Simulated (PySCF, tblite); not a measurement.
# C₄H₁₂GeOSi: geometry, infrared bands and NMR shifts

Wanted: the infrared bands and NMR shifts of C₄H₁₂GeOSi (`CC(=O)C[Si@H](C)[GeH3]`), by calculation.

Programs: tblite 0.8.0 and PySCF 2.14.0, with density-fitted response routines of our own. Each step states its level of theory. These are calculated values for one molecule in the gas phase, unless marked as measured. Atoms count from 0, in the outputs and in this text.

## Step 1: The starting structure

19 atoms, charge 0, multiplicity 1; geometry from: force field or distance geometry start.

Bonds of the start (Å): C0–C1 1.50, C1–O2 1.21, C1–C3 1.51, C3–Si4 1.88, Si4–C5 1.87, Si4–Ge6 2.31, C0–H7 1.11, C0–H8 1.11, C0–H9 1.10, C3–H10 1.10, C3–H11 1.12, Si4–H12 1.47, C5–H13 1.12, C5–H14 1.10, C5–H15 1.11, Ge6–H16 1.54, Ge6–H17 1.56, Ge6–H18 1.55.

## Step 2: Optimising the geometry with GFN2-xTB

Job settings and geometry (Å):

```
{"job": {"kind": "relax", "xc": "GFN2-xTB", "basis": "xTB"}, "charge": 0, "multiplicity": 1}
C     -2.345900    -0.899700    -0.273500
C     -1.481200     0.286400    -0.581600
O     -1.278400     0.599200    -1.732100
C     -0.839600     1.087600     0.522300
Si     0.990900     0.699100     0.662400
C      1.870500     1.205100    -0.913400
Ge     1.298400    -1.560400     1.012100
H     -2.408500    -1.084400     0.823300
H     -3.372200    -0.709600    -0.658700
H     -1.945200    -1.802100    -0.762100
H     -0.979800     2.162800     0.335000
H     -1.310600     0.840800     1.511000
H      1.552300     1.452200     1.795900
H      2.969700     1.041200    -0.789200
H      1.504100     0.603700    -1.758200
H      1.680400     2.280300    -1.101500
H      0.735400    -2.347100    -0.191600
H      0.540100    -1.988300     2.301900
H      2.810100    -1.857600     1.178600
```

Run with:

```console
> OMP_NUM_THREADS=1 python probes_run.py task.json out
```

This one command runs all jobs of the session in turn.

What it wrote:

```text
step      E/eV     max force
  0    -608.80838    1.812
  1    -608.92777    0.673
  2    -608.97951    0.530
  3    -609.01494    0.461
  4    -609.04311    0.447
  5    -609.06251    0.331
  6    -609.07914    0.283
  7    -609.09203    0.340
  8    -609.10420    0.317
  9    -609.11222    0.301
 10    -609.11674    0.195
 11    -609.11949    0.176
 12    -609.12199    0.203
 13    -609.12436    0.155
 14    -609.12602    0.113
 15    -609.12704    0.082
 16    -609.12775    0.082
 17    -609.12843    0.081
 18    -609.12914    0.074
 19    -609.12992    0.087
 20    -609.13078    0.080
 21    -609.13162    0.094
 22    -609.13226    0.076
 23    -609.13274    0.049
 24    -609.13328    0.058
 25    -609.13407    0.073
 26    -609.13513    0.097
 27    -609.13625    0.094
 28    -609.13726    0.104
 29    -609.13821    0.109
 30    -609.13944    0.106
 31    -609.14126    0.108
 32    -609.14356    0.123
 33    -609.14567    0.132
 34    -609.14740    0.112
 35    -609.14885    0.097
 36    -609.14996    0.088
 37    -609.15094    0.096
 38    -609.15187    0.094
 39    -609.15265    0.074
 40    -609.15324    0.070
 41    -609.15372    0.057
 42    -609.15428    0.074
 43    -609.15498    0.088
 44    -609.15567    0.099
 45    -609.15624    0.080
 46    -609.15676    0.061
 47    -609.15745    0.064
 48    -609.15879    0.134
 49    -609.16133    0.219
 50    -609.16480    0.251
 51    -609.16798    0.175
 52    -609.16913    0.146
 53    -609.16967    0.103
 54    -609.17040    0.057
 55    -609.17082    0.056
 56    -609.17159    0.060
 57    -609.17221    0.074
 58    -609.17291    0.073
 59    -609.17352    0.065
 60    -609.17412    0.055
 61    -609.17461    0.047
 62    -609.17500    0.049
 63    -609.17532    0.053
 64    -609.17563    0.053
 65    -609.17595    0.046
 66    -609.17628    0.042
 67    -609.17656    0.049
 68    -609.17677    0.040
 69    -609.17697    0.036
 70    -609.17723    0.046
 71    -609.17752    0.049
 72    -609.17783    0.055
 73    -609.17812    0.053
 74    -609.17845    0.048
 75    -609.17888    0.052
 76    -609.17944    0.061
 77    -609.17998    0.058
 78    -609.18040    0.046
 79    -609.18076    0.053
 80    -609.18123    0.060
 81    -609.18197    0.083
 82    -609.18286    0.091
 83    -609.18252    0.168
 84    -609.18390    0.046
 85    -609.18412    0.043
 86    -609.18469    0.053
 87    -609.18511    0.073
 88    -609.18635    0.092
 89    -609.18740    0.093
 90    -609.18824    0.056
 91    -609.18863    0.041
 92    -609.18887    0.047
 93    -609.18916    0.036
 94    -609.18943    0.022
 95    -609.18954    0.020
 96    -609.18964    0.025
 97    -609.18978    0.025
 98    -609.18995    0.036
 99    -609.19009    0.021
100    -609.19016    0.019
101    -609.19020    0.017
102    -609.19023    0.016
103    -609.19029    0.028
104    -609.19036    0.030
105    -609.19041    0.020
106    -609.19044    0.015
107    -609.19046    0.012
108    -609.19047    0.018
109    -609.19049    0.013
110    -609.19051    0.007
```

Relaxation path: (not every step is listed)

```tsv
step	energy from step 0 (eV)	largest force (eV/Å)
0	0.0000	1.8122
1	-0.1194	0.6733
2	-0.1711	0.5300
3	-0.2066	0.4613
4	-0.2347	0.4468
5	-0.2541	0.3309
6	-0.2708	0.2831
7	-0.2836	0.3400
8	-0.2958	0.3166
17	-0.3200	0.0805
26	-0.3267	0.0973
35	-0.3405	0.0973
44	-0.3473	0.0995
53	-0.3613	0.1035
62	-0.3666	0.0491
71	-0.3691	0.0488
80	-0.3728	0.0597
89	-0.3790	0.0928
98	-0.3816	0.0365
105	-0.3820	0.0201
106	-0.3821	0.0152
107	-0.3821	0.0122
108	-0.3821	0.0185
109	-0.3821	0.0130
110	-0.3821	0.0067
```

Distances of close pairs at the start and the end, largest changes first:

```tsv
bond	before (Å)	after (Å)	change (Å)
Ge6–H17	1.556	1.504	-0.052
C3–Si4	1.877	1.927	+0.050
Ge6–H18	1.550	1.500	-0.050
Ge6–H16	1.544	1.499	-0.045
Si4–Ge6	2.307	2.350	+0.043
C3–H11	1.123	1.087	-0.035
C5–H13	1.118	1.087	-0.032
C0–H7	1.114	1.090	-0.024
```

The end geometry stands in the next job.

## Step 3: Vibrational analysis with GFN2-xTB

Job settings and geometry (Å):

```
{"job": {"kind": "ir", "xc": "GFN2-xTB", "basis": "xTB"}, "charge": 0, "multiplicity": 1}
C     -2.219749    -0.935968    -0.240926
C     -1.451388     0.288147    -0.677283
O     -1.240733     0.538292    -1.842164
C     -0.932081     1.134934     0.430567
Si     0.937753     0.734664     0.666282
C      1.866292     1.265366    -0.898729
Ge     1.238218    -1.560506     1.073729
H     -1.679888    -1.460229     0.547340
H     -3.185045    -0.625292     0.156344
H     -2.383066    -1.600526    -1.085632
H     -1.004971     2.185100     0.155492
H     -1.478602     0.964083     1.354763
H      1.367433     1.518501     1.838470
H      2.850219     0.807368    -0.952541
H      1.306659     0.966298    -1.781671
H      1.996837     2.342635    -0.943538
H      0.913458    -2.482985    -0.062899
H      0.442725    -2.136481     2.213291
H      2.646123    -1.934150     1.429911
```

What it wrote:

```text
mode    cm-1     km/mol
  1      18.7      3.84
  2      82.6      2.27
  3      90.9      1.72
  4     106.8      1.42
  5     111.1      0.58
  6     123.3      3.54
  7     139.0      1.05
  8     155.5      1.14
  9     208.9     15.26
 10     341.3     10.77
 11     372.5     30.21
 12     382.8      7.65
 13     391.6     23.37
 14     505.7     11.78
 15     546.2      6.81
 16     597.4    100.54
 17     621.3    208.91
 18     687.5    109.89
 19     750.2     20.58
 20     796.3     34.00
 21     798.1    618.57
 22     823.3     88.63
 23     843.7     20.22
 24     885.3     22.59
 25     895.8    152.58
 26     897.2    119.05
 27     970.7     45.78
 28     976.3     25.40
 29    1101.6     25.19
 30    1145.1     75.13
 31    1204.1    220.73
 32    1363.8      8.47
 33    1364.4     45.88
 34    1441.1      5.60
 35    1450.4      2.21
 36    1460.7      7.49
 37    1464.4      1.34
 38    1470.5      1.35
 39    1738.8    303.23
 40    1927.1    252.16
 41    2012.6    497.17
 42    2032.3    470.98
 43    2156.5    387.87
 44    2997.8     17.98
 45    3008.2      8.76
 46    3011.6     24.17
 47    3017.6     13.47
 48    3029.1      6.78
 49    3031.3     19.55
 50    3037.9     17.70
 51    3050.6     11.61
```

Which atoms move in the most intense modes:

```tsv
cm⁻¹	km/mol	atoms
621	208.9	H12 82 %
798	618.6	H16 19 %, H17 19 %, H18 17 %, H15 16 %
1204	220.7	C1 57 %, H10 12 %
1739	303.2	C1 62 %, O2 36 %
1927	252.2	H17 55 %, H16 22 %, H18 22 %
2013	497.2	H17 44 %, H16 30 %, H18 25 %
2032	471.0	H18 51 %, H16 47 %
2156	387.9	H12 96 %
```

## Step 4: Shielding tensors: PBE0/pcSseg-1

Settings changed since step 3:

```diff
@@ -1,2 +1,2 @@
-{"job": {"kind": "ir", "xc": "GFN2-xTB", "basis": "xTB"}, "charge": 0, "multiplicity": 1}
+{"job": {"kind": "nmr", "xc": "PBE0", "basis": "pcSseg-1"}, "charge": 0, "multiplicity": 1}
 C     -2.219749    -0.935968    -0.240926
```

With the program's defaults for keys left out, this is: GIAO PBE0/pcSseg-1 NMR shielding, non-relativistic, gas phase.

What it wrote:

```text
coarse grid: 69392 points
cycle   1  E = -2600.2834559463  dE = -5.818e-02  |g| = 1.169e+00  |ddm| = 3.905e+00
cycle   2  E = -2599.8801589354  dE =  4.033e-01  |g| = 1.811e+00  |ddm| = 2.696e+00
cycle   3  E = -2600.4311780500  dE = -5.510e-01  |g| = 4.221e-01  |ddm| = 2.294e+00
cycle   4  E = -2600.4630153339  dE = -3.184e-02  |g| = 7.850e-02  |ddm| = 3.441e-01
cycle   5  E = -2600.4639166004  dE = -9.013e-04  |g| = 1.507e-02  |ddm| = 7.265e-02
cycle   6  E = -2600.4639662478  dE = -4.965e-05  |g| = 4.943e-03  |ddm| = 2.101e-02
cycle   7  E = -2600.4639716332  dE = -5.385e-06  |g| = 1.182e-03  |ddm| = 4.772e-03
final grid: 145472 points
cycle   8  E = -2600.4640628777  dE =  2.886e-07  |g| = 2.070e-03  |ddm| = 4.801e-03
cycle   9  E = -2600.4640606116  dE =  2.266e-06  |g| = 4.083e-03  |ddm| = 4.545e-03
cycle  10  E = -2600.4640637038  dE = -3.092e-06  |g| = 2.963e-04  |ddm| = 3.170e-03
cycle  11  E = -2600.4640637241  dE = -2.032e-08  |g| = 3.412e-05  |ddm| = 2.783e-04
cycle  12  E = -2600.4640637243  dE = -1.619e-10  |g| = 6.047e-06  |ddm| = 3.410e-05
converged SCF energy = -2600.4640637243

GIAO shielding tensors (ppm)
atom      isotropic    diamagn.    paramagn.     s11        s22        s33       span
  0 C      151.996     254.147    -102.151    132.110    135.379    188.499     56.389
  1 C      -23.611     250.926    -274.537   -106.568    -67.978    103.714    210.281
  2 O     -329.932     402.429    -732.361   -909.064   -408.645    327.912   1236.976
  3 C      152.526     258.575    -106.049    129.850    144.094    183.634     53.783
  4 Si     388.070     880.957    -492.887    346.449    391.522    426.239     79.790
  5 C      193.779     254.107     -60.328    184.854    197.563    198.919     14.065
  6 Ge    1710.603    2759.276   -1048.673   1685.232   1705.349   1741.228     55.996
  7 H       29.383      32.979      -3.596     25.335     29.424     33.389      8.054
  8 H       29.460      28.982       0.478     26.236     27.974     34.170      7.934
  9 H       29.829      30.405      -0.576     27.089     27.313     35.084      7.995
 10 H       29.589      32.097      -2.507     25.871     27.456     35.441      9.570
 11 H       29.384      33.280      -3.895     26.227     28.842     33.084      6.857
 12 H       27.152      29.320      -2.168     24.035     24.765     32.656      8.621
 13 H       31.699      30.237       1.462     25.913     30.024     39.161     13.247
 14 H       30.743      32.577      -1.834     25.037     29.725     37.466     12.429
 15 H       31.333      29.582       1.751     26.474     27.631     39.894     13.420
 16 H       28.711      31.391      -2.679     22.188     23.983     39.964     17.776
 17 H       28.617      30.560      -1.943     21.859     23.380     40.613     18.753
 18 H       28.692      30.003      -1.311     21.852     22.797     41.427     19.576
```

Run time: 2.1 min. Hardware: 1 thread of AMD EPYC, shared host; peak memory 0.87 GiB.

Shifts follow as δ = σ(reference) − σ, with reference shieldings (ppm) from runs at the same level and on the same kind of geometry: ¹H TMS 31.72, ¹³C TMS 186.9, ²⁹Si TMS 349.2, ¹⁷O H2O 336.1, ⁷³Ge GeMe4 1331. The references are single molecules in the gas phase, so shifts against H2O, NH3, PH3, H3PO4 or CFCl3 are not on the usual liquid scales and can be off by tens of ppm. Atoms listed in one row are averaged.

```tsv
atoms	environment	σ (ppm)	δ (ppm)
C1	ketone carbonyl carbon	-23.6	210.5
C0	methyl carbon α to a carbonyl	152.0	34.9
C3	sp3 CH2 bonded to Si, α to a carbonyl	152.5	34.4
C5	methyl carbon bonded to Si	193.8	-6.9
H12	hydrogen on a silicon bonded to 2 C, Ge	27.15	4.57
H16, H17, H18	hydrogen on a germanium bonded to Si	28.67	3.04
H11	hydrogen on an sp3 CH2 bonded to Si, α to a carbonyl	29.38	2.33
H7, H8, H9	hydrogen on a methyl carbon α to a carbonyl	29.56	2.16
H10	hydrogen on an sp3 CH2 bonded to Si, α to a carbonyl	29.59	2.13
H13, H14, H15	hydrogen on a methyl carbon bonded to Si	31.26	0.46
O2	ketone oxygen	-329.9	666.0
Si4	silicon bonded to 2 C, Ge, H	388.1	-38.9
Ge6	germanium bonded to Si, 3 H	1711	-380
```

The run also stored atomic charges by several schemes (e):

```tsv
atoms	Mulliken	IAO	Hirshfeld	ESP fit
C0	-0.27	-0.47	-0.12	-0.62
C1	0.12	0.39	0.16	0.76
O2	-0.37	-0.43	-0.24	-0.53
C3	-0.52	-0.58	-0.17	-0.71
Si4	0.67	0.67	0.30	0.64
C5	-0.61	-0.71	-0.21	-0.69
Ge6	-0.24	0.14	0.18	-0.10
```

Mayer bond orders: C0–C1 1.01, C1–O2 1.97, C1–C3 1.00, C3–Si4 0.84, Si4–C5 0.98, Si4–Ge6 0.90.

## Step 5: Results

```
                                                              quantity                                   value
                             strongest single infrared mode (GFN2-xTB)                    798 cm⁻¹, 619 km/mol
                                          zero-point energy (GFN2-xTB)                           88.1 kcal/mol
                                ¹³C shifts against TMS (PBE0/pcSseg-1)             210.5, 34.9, 34.4, -6.9 ppm
¹H shifts against TMS (PBE0/pcSseg-1, means over atoms taken as alike)  4.57, 3.04, 2.33, 2.16, 2.13, 0.46 ppm
                                ¹⁷O shifts against H2O (PBE0/pcSseg-1)                               666.0 ppm
                               ²⁹Si shifts against TMS (PBE0/pcSseg-1)                               -38.9 ppm
                             ⁷³Ge shifts against GeMe4 (PBE0/pcSseg-1)                                -380 ppm
```

**Reading.** The optimisation took 110 steps and gained 0.382 eV; among the close pairs (by a distance rule), Ge6–H17 changed most, from 1.556 to 1.504 Å. No mode is imaginary among the 51: a minimum at this level. GFN2-xTB is a fitted tight-binding method: band positions and strengths are rough. Its intensities can rank the bands wrongly. The most deshielded carbon is C1 (ketone carbonyl carbon), at 210.5 ppm: low-lying n→π* states of the double bond to the heteroatom give a large paramagnetic term (-275 ppm). At PBE0/pcSseg-1: The widest tensor belongs to O2: span 1237 ppm, with a paramagnetic part of -732 ppm. Spin-orbit coupling is left out, which matters for shieldings and couplings at and beside the heavy atoms.
